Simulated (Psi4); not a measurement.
# CH3FSb (SMILES [CH3][Sb][F]): UTPSS/def2-SVP (core potential)

What is the vertical ionisation energy of CH3FSb at UTPSS/def2-SVP (core potential)? The job is set up through a Python script.

Program for the calculation: Psi4 1.11.

1 further run of the same task is left out (it didn't finish).

## Step 1: Starting point

The species is CH3FSb (6 atoms), meant as a doublet with charge 0. As SMILES, `[CH3][Sb][F]`. The shape is that of a PBE0-D4/def2-TZVP optimisation.

Bond lengths: C1–Sb2 2.143 Å, Sb2–F3 1.927 Å, C1–H4 1.092 Å, C1–H5 1.091 Å, C1–H6 1.091 Å. Angles: C1–Sb2–F3 93.2°, Sb2–C1–H4 109.6°, Sb2–C1–H5 109.5°, Sb2–C1–H6 109.5°, H4–C1–H5 109.4°, H4–C1–H6 109.4°, H5–C1–H6 109.4°.

## Step 2: A single-point energy at UTPSS/def2-SVP (core potential)

Contents of ch3fsb.xyz:

```xyz
6
CH3FSb
C     -0.347900     0.311200    -0.427100
Sb    -0.153500    -1.273300     1.003300
F      1.685400    -0.844100     1.388600
H     -1.357900     0.308400    -0.842100
H      0.375100     0.165900    -1.230600
H     -0.159100     1.267800     0.061800
```

Contents of run.py:

```python
import psi4

psi4.set_memory(1600000000)
psi4.set_num_threads(1)
psi4.set_output_file('psi4.out', False)

with open('ch3fsb.xyz') as f:
    atoms = ''.join(f.readlines()[2:])
mol = psi4.geometry('0 2\n' + atoms + 'symmetry c1')

options = {'reference': 'uks', 'puream': True, 'e_convergence': 1e-09, 'd_convergence': 1e-08, 'scf_type': 'pk', 'dft_radial_points': 99, 'dft_spherical_points': 590, 'maxiter': 200}
psi4.set_options(options)

result = psi4.energy('tpss/def2-SVP')
print(f'tpss/def2-SVP energy: {result:.10f} Eh')
```

Launch:

```bash
$ python run.py
```

psi4.out (excerpt; [...] marks lines left out):

```text
[...]
    !!!  WARNING: ECP capability is in beta. Please check occupations closely.  !!!
[...]
  Running in c1 symmetry.
[...]
  Nuclear repulsion =  127.929920742117162
[...]
  Multiplicity = 2
[...]
  Nalpha       = 21
  Nbeta        = 20
[...]
    Number of basis functions: 69
[...]
   @UKS iter   1:  -379.45526733910395   -1.58151e+00   1.21239e-02 DIIS/ADIIS
[...]
   @UKS iter  14:  -379.81112977729038   -6.82121e-13   1.32161e-09 DIIS
[...]
   @S^2 Observed:                7.526368699E-01
[...]
    Orbital Energies [Eh]
    ---------------------
    Alpha Occupied:
       1A    -24.366787     2A    -10.006210     3A     -5.547061
       4A     -3.809883     5A     -3.804922     6A     -3.801536
       7A     -1.235125     8A     -1.227721     9A     -1.225593
      10A     -1.221321    11A     -1.220979    12A     -1.013479
      13A     -0.649139    14A     -0.493707    15A     -0.381594
      16A     -0.379636    17A     -0.343291    18A     -0.326094
      19A     -0.321479    20A     -0.246956    21A     -0.171694
    Alpha Virtual:
      22A     -0.061962    23A      0.005700    24A      0.075848
      25A      0.110555    26A      0.113877    27A      0.191315
[...]
  @UKS Final Energy:  -379.81112977729038
   => Energetics <=
    Nuclear Repulsion Energy =            127.9299207421171616
    One-Electron Energy =                -867.3637297626785312
    Two-Electron Energy =                 395.9650474914732285
    DFT Exchange-Correlation Energy =     -36.3423682482022272
    Empirical Dispersion Energy =           0.0000000000000000
    VV10 Nonlocal Energy =                  0.0000000000000000
    Total Energy =                       -379.8111297772903754
[...]
 Multipole Moments:
 ------------------------------------------------------------------------------------
     Multipole            Electronic (a.u.)      Nuclear  (a.u.)        Total (a.u.)
 ------------------------------------------------------------------------------------
 L = 1.  Multiply by 2.5417464519 to convert [e a0] to [Debye]
 Dipole X            :        -12.6664961           11.8217237           -0.8447724
 Dipole Y            :        -19.3688656           19.3857293            0.0168637
 Dipole Z            :         11.3399685          -11.6993854           -0.3594168
 Magnitude           :                                                    0.9182076
[...]
```

The script printed:

```text
tpss/def2-SVP energy: -379.8111297773 Eh
```

It took 89 s on 1 thread of AMD EPYC 7R43 (Zen 3), shared host; peak memory 0.94 GiB.

## Step 3: The singlet cation: energy and forces at TPSS/def2-SVP (core potential)

ch3fsb.xyz is that of step 2.

Contents of calc.py:

```python
import psi4

psi4.set_memory('1600 MB')
psi4.set_num_threads(1)
psi4.set_output_file('run.log', False)

with open('ch3fsb.xyz') as f:
    atoms = ''.join(f.readlines()[2:])
geom = psi4.geometry('1 1\n' + atoms + 'symmetry c1\nno_reorient\nno_com')

psi4.set_options({
    'basis': 'def2-SVP',
    'reference': 'rks',
    'puream': True,
    'e_convergence': 1e-09,
    'd_convergence': 1e-08,
    'scf_type': 'pk',
    'dft_radial_points': 99,
    'dft_spherical_points': 590,
})

result = psi4.gradient("tpss")
print('gradient / Eh bohr^-1')
print(result.np.round(6))
```

Launch:

```bash
$ python calc.py
```

run.log (excerpt; [...] marks lines left out):

```text
[...]
    !!!  WARNING: ECP capability is in beta. Please check occupations closely.  !!!
[...]
  Running in c1 symmetry.
[...]
  Nuclear repulsion =  127.929920742117162
[...]
  Multiplicity = 1
[...]
  Nalpha       = 20
  Nbeta        = 20
[...]
    Number of basis functions: 69
[...]
   @RKS iter   1:  -379.18217320165388   -1.36368e+00   1.17994e-02 DIIS/ADIIS
[...]
   @RKS iter  12:  -379.52139171278407   -3.00702e-11   7.47068e-09 DIIS
[...]
  @RKS Final Energy:  -379.52139171278407
   => Energetics <=
    Nuclear Repulsion Energy =            127.9299207421171616
    One-Electron Energy =                -856.6000411900761264
    Two-Electron Energy =                 385.1766912042390913
    DFT Exchange-Correlation Energy =     -36.0279624690641356
    Empirical Dispersion Energy =           0.0000000000000000
    VV10 Nonlocal Energy =                  0.0000000000000000
    Total Energy =                       -379.5213917127840659
[...]
 Multipole Moments:
 ------------------------------------------------------------------------------------
     Multipole            Electronic (a.u.)      Nuclear  (a.u.)        Total (a.u.)
 ------------------------------------------------------------------------------------
 L = 1.  Multiply by 2.5417464519 to convert [e a0] to [Debye]
 Dipole X            :        -16.8947947           15.8903290           -1.0044656
 Dipole Y            :         61.0514861          -62.8778022           -1.8263162
 Dipole Z            :        -57.4711974           58.5811319            1.1099345
 Magnitude           :                                                    2.3614268
[...]
  -Total Gradient:
     Atom            X                  Y                   Z
    ------   -----------------  -----------------  -----------------
       1        0.009131026254     0.010763379945    -0.005441651566
       2       -0.008448213779    -0.006411519297     0.001996439026
       3        0.006110262639     0.002501835909     0.000363457226
       4        0.007815986116     0.000427329990     0.002843305878
       5       -0.010042137004     0.001786593419     0.006581651365
       6       -0.004675265799    -0.009154843975    -0.006313052321
[...]
```

On the terminal:

```text
gradient / Eh bohr^-1
[[ 0.009131  0.010763 -0.005442]
 [-0.008448 -0.006412  0.001996]
 [ 0.00611   0.002502  0.000363]
 [ 0.007816  0.000427  0.002843]
 [-0.010042  0.001787  0.006582]
 [-0.004675 -0.009155 -0.006313]]
```

Wall time 53 s (1 thread of AMD EPYC 7R43 (Zen 3), shared host); peak memory 0.94 GiB.

## Step 4: What came out

At UTPSS/def2-SVP (core potential):

| quantity | value |
| --- | --- |
| doublet CH3FSb: total energy | -379.81113 Eh |
| doublet CH3FSb: dipole moment | 2.33 D |
| doublet CH3FSb: HOMO energy (highest over α and β) | -4.67 eV |
| doublet CH3FSb: LUMO energy (lowest over α and β) | -3.31 eV |
| doublet CH3FSb: ⟨S²⟩ | 0.753 |
| singlet cation: total energy | -379.52139 Eh |
| singlet cation: HOMO energy | -13.19 eV |
| singlet cation: LUMO energy | -11.03 eV |
| singlet cation: HOMO–LUMO gap | 2.16 eV |
| singlet cation: largest force on an atom | 0.778 eV/Å |
| vertical ionisation energy (to the singlet cation) | 7.884 eV |

Removing an electron at fixed nuclei costs 7.88 eV (761 kJ/mol). Only the singlet of the ionised species was computed; a triplet could lie lower.
